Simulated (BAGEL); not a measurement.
# B3LYP/6-31G(d) (density fitting with qzvpp-jkfit, spherical functions) run of CH5BO2 (SMILES COBO)

Aim: the energy change on altering one bond length of CH5BO2 at B3LYP/6-31G* (density fitting with qzvpp-jkfit, spherical functions), from 2 runs. 

The results are computed with BAGEL 1.2.2.

### 1 The molecule

CH5BO2 has 9 atoms, charge 0, and is taken as a singlet. SMILES: `COBO`. Geometry: relaxed at PBE0-D4/def2-TZVP. This is one conformer, not always the lowest.

Bond lengths: C1–O2 1.410 Å, O2–B3 1.356 Å, B3–O4 1.356 Å, C1–H5 1.094 Å, C1–H6 1.092 Å, C1–H7 1.092 Å, B3–H8 1.199 Å, O4–H9 0.962 Å. Some angles: C1–O2–B3 121.7°, O2–B3–O4 119.6°, O2–C1–H5 111.5°, O2–C1–H6 109.2°, O2–C1–H7 109.3°, O2–B3–H8 121.8°, O4–B3–H8 118.6°, B3–O4–H9 112.1°, H5–C1–H6 109.1°, H5–C1–H7 109.0°.

### 2 The energy at B3LYP/6-31G(d) (density fitting with qzvpp-jkfit, spherical functions)

dft.json

```json
{ "bagel" : [

{
  "title" : "molecule",
  "basis" : "6-31gs.json",
  "df_basis" : "qzvpp-jkfit",
  "angstrom" : true,
  "geometry" : [
    { "atom" : "C", "xyz" : [    0.281800,    0.801900,   -1.057400 ] },
    { "atom" : "O", "xyz" : [   -0.113500,    0.454800,    0.251000 ] },
    { "atom" : "B", "xyz" : [   -0.134900,   -0.834100,    0.671600 ] },
    { "atom" : "O", "xyz" : [   -0.524600,   -1.118500,    1.938500 ] },
    { "atom" : "H", "xyz" : [    0.568100,   -0.079800,   -1.637600 ] },
    { "atom" : "H", "xyz" : [    1.131400,    1.486400,   -1.006200 ] },
    { "atom" : "H", "xyz" : [   -0.544800,    1.307500,   -1.561700 ] },
    { "atom" : "H", "xyz" : [    0.183900,   -1.738400,   -0.047600 ] },
    { "atom" : "H", "xyz" : [   -0.758900,   -0.326300,    2.432200 ] }
  ]
},
{
  "title" : "ks",
  "xc_func" : "b3lyp"
},
{
  "title" : "print",
  "file" : "orbitals.molden",
  "orbitals" : true
}

]}
```

The basis set 6-31G* is read from a file made from the Basis Set Exchange's data (not shown).

Launch:

```bash
$ BAGEL_NUM_THREADS=1 BAGEL dft.json > dft.out
```

Log:

```text
* using 1 threads per process

  ===============================================================
  ===============================================================

  *** Geometry ***

  { "atom" : "C", "xyz" : [      0.532525,      1.515371,     -1.998196 ] },
  { "atom" : "O", "xyz" : [     -0.214484,      0.859447,      0.474321 ] },
  { "atom" : "B", "xyz" : [     -0.254924,     -1.576221,      1.269140 ] },
  { "atom" : "O", "xyz" : [     -0.991350,     -2.113659,      3.663234 ] },
  { "atom" : "H", "xyz" : [      1.073553,     -0.150800,     -3.094616 ] },
  { "atom" : "H", "xyz" : [      2.138036,      2.808889,     -1.901442 ] },
  { "atom" : "H", "xyz" : [     -1.029523,      2.470817,     -2.951185 ] },
  { "atom" : "H", "xyz" : [      0.347521,     -3.285100,     -0.089951 ] },
  { "atom" : "H", "xyz" : [     -1.434113,     -0.616618,      4.596192 ] },

  Number of auxiliary basis functions:      394

  Since a DF basis is specified, we compute 2- and 3-index integrals:
    o Being stored without compression. Storage requirement is 0.014 GB

  Number of basis functions:       66
  Number of electrons      :       32

    * METHOD: MOLECULE                             0.15

  *** Kohn-Sham DFT ***

    * Removing 16288 points whose weight is below 1.00e-10
    * Grid points: 117866

  === Nuclear Repulsion ===
   115.4389504612

       - DIIS with orbital gradients will be used.

  === KS iteration (b3lyp / 6-31gs.json) ===
      0       -185.43303324          0.15437361           0.27
      1       -146.41299762          0.19013232           0.26
      2       -179.64744252          0.19179393           0.26
      3       -202.46882959          0.11934327           0.26
      4       -214.79229426          0.07552970           0.26
      5       -215.77179063          0.04820263           0.26
      6       -216.27869860          0.02750529           0.26
      7       -216.27964162          0.02840232           0.25
      8       -216.48652572          0.00582583           0.25
      9       -216.49480585          0.00200779           0.26
     10       -216.49588433          0.00051526           0.26
     11       -216.49597398          0.00011521           0.27
     12       -216.49597783          0.00001277           0.26
     13       -216.49597787          0.00000378           0.26
     14       -216.49597787          0.00000254           0.26
     15       -216.49597788          0.00000042           0.26
     16       -216.49597788          0.00000024           0.26
     17       -216.49597788          0.00000010           0.26
     18       -216.49597788          0.00000003           0.26
     19       -216.49597788          0.00000000           0.27
    * SCF iteration converged.

    * Permanent dipole moment:
           (   -0.050534,    -0.639245,     0.335821) a.u.

    * METHOD: KS                                   5.73

    * METHOD: PRINT                                0.01

  ===============================================================
```

It took 6.3 s on 1 thread of Arm Neoverse V1, shared host; peak memory 0.36 GiB.

### 3 The distorted shape at the same level

dft.json

```json
{ "bagel": [

{
  "title": "molecule",
  "basis": "6-31gs.json",
  "df_basis": "qzvpp-jkfit",
  "angstrom": true,
  "geometry": [
    { "atom": "C", "xyz": [       0.405793,       0.726058,      -0.981753 ] },
    { "atom": "O", "xyz": [       0.010493,       0.378958,       0.326647 ] },
    { "atom": "B", "xyz": [      -0.010907,      -0.909942,       0.747247 ] },
    { "atom": "O", "xyz": [      -0.400607,      -1.194342,       2.014147 ] },
    { "atom": "H", "xyz": [       0.692093,      -0.155642,      -1.561953 ] },
    { "atom": "H", "xyz": [       1.255393,       1.410558,      -0.930553 ] },
    { "atom": "H", "xyz": [      -0.544800,       1.307500,      -1.561700 ] },
    { "atom": "H", "xyz": [       0.307893,      -1.814242,       0.028047 ] },
    { "atom": "H", "xyz": [      -0.634907,      -0.402142,       2.507847 ] }
  ]
},

{ "title": "ks", "xc_func": "b3lyp" },

{ "title": "print", "file": "orbitals.molden", "orbitals": true }

]}
```

The basis set 6-31G* is read from a file made from the Basis Set Exchange's data (not shown).

Launch:

```bash
$ BAGEL_NUM_THREADS=1 BAGEL dft.json > dft.out
```

Log:

```text
* using 1 threads per process

  ===============================================================
  ===============================================================

  *** Geometry ***

  { "atom" : "C", "xyz" : [      0.766838,      1.372051,     -1.855244 ] },
  { "atom" : "O", "xyz" : [      0.019829,      0.716127,      0.617273 ] },
  { "atom" : "B", "xyz" : [     -0.020611,     -1.719541,      1.412092 ] },
  { "atom" : "O", "xyz" : [     -0.757038,     -2.256979,      3.806186 ] },
  { "atom" : "H", "xyz" : [      1.307866,     -0.294121,     -2.951663 ] },
  { "atom" : "H", "xyz" : [      2.372349,      2.665568,     -1.758490 ] },
  { "atom" : "H", "xyz" : [     -1.029523,      2.470817,     -2.951185 ] },
  { "atom" : "H", "xyz" : [      0.581833,     -3.428421,      0.053001 ] },
  { "atom" : "H", "xyz" : [     -1.199800,     -0.759938,      4.739144 ] },

  Number of auxiliary basis functions:      394

  Since a DF basis is specified, we compute 2- and 3-index integrals:
    o Being stored without compression. Storage requirement is 0.014 GB

  Number of basis functions:       66
  Number of electrons      :       32

    * METHOD: MOLECULE                             0.14

  *** Kohn-Sham DFT ***

    * Removing 16055 points whose weight is below 1.00e-10
    * Grid points: 118099

  === Nuclear Repulsion ===
   114.8319056044

       - DIIS with orbital gradients will be used.

  === KS iteration (b3lyp / 6-31gs.json) ===
      0       -185.48936900          0.15255264           0.27
      1       -146.65877015          0.19157094           0.25
      2       -179.94793190          0.19123844           0.26
      3       -202.98845050          0.11723802           0.26
      4       -214.82753475          0.07400920           0.26
      5       -216.05901376          0.03692488           0.26
      6       -216.32738135          0.02329381           0.26
      7       -216.36608418          0.02045876           0.26
      8       -216.48016124          0.00387008           0.26
      9       -216.48429798          0.00083994           0.26
     10       -216.48446224          0.00031471           0.26
     11       -216.48449515          0.00003277           0.26
     12       -216.48449552          0.00000640           0.26
     13       -216.48449553          0.00000280           0.25
     14       -216.48449553          0.00000078           0.26
     15       -216.48449553          0.00000014           0.26
     16       -216.48449553          0.00000006           0.26
     17       -216.48449553          0.00000003           0.26
     18       -216.48449553          0.00000001           0.26
    * SCF iteration converged.

    * Permanent dipole moment:
           (   -0.090531,    -0.596696,     0.285813) a.u.

    * METHOD: KS                                   5.49

    * METHOD: PRINT                                0.01

  ===============================================================
```

Run time: 6 s. Hardware: 1 thread of Arm Neoverse V1, shared host; peak memory 0.36 GiB.

### 4 Outcome

At B3LYP/6-31G* (density fitting with qzvpp-jkfit, spherical functions):

```
                                                         quantity          value
                                        first shape: total energy  -216.49598 Eh
                                       first shape: dipole moment         1.84 D
                                         first shape: HOMO energy       -8.02 eV
                                         first shape: LUMO energy        1.50 eV
                                       first shape: HOMO–LUMO gap        9.52 eV
                                    distorted shape: total energy  -216.48450 Eh
                                   distorted shape: dipole moment         1.70 D
                                     distorted shape: HOMO energy       -7.99 eV
                                     distorted shape: LUMO energy        1.43 eV
                                   distorted shape: HOMO–LUMO gap        9.42 eV
energy change with the C1–H7 bond stretched from 1.092 to 1.256 Å       0.312 eV
```

In words: With the C1–H7 bond stretched from 1.092 to 1.256 Å the energy rises by 0.31 eV (30.1 kJ/mol). The first shape isn't relaxed at this level, so the change isn't measured from a minimum.
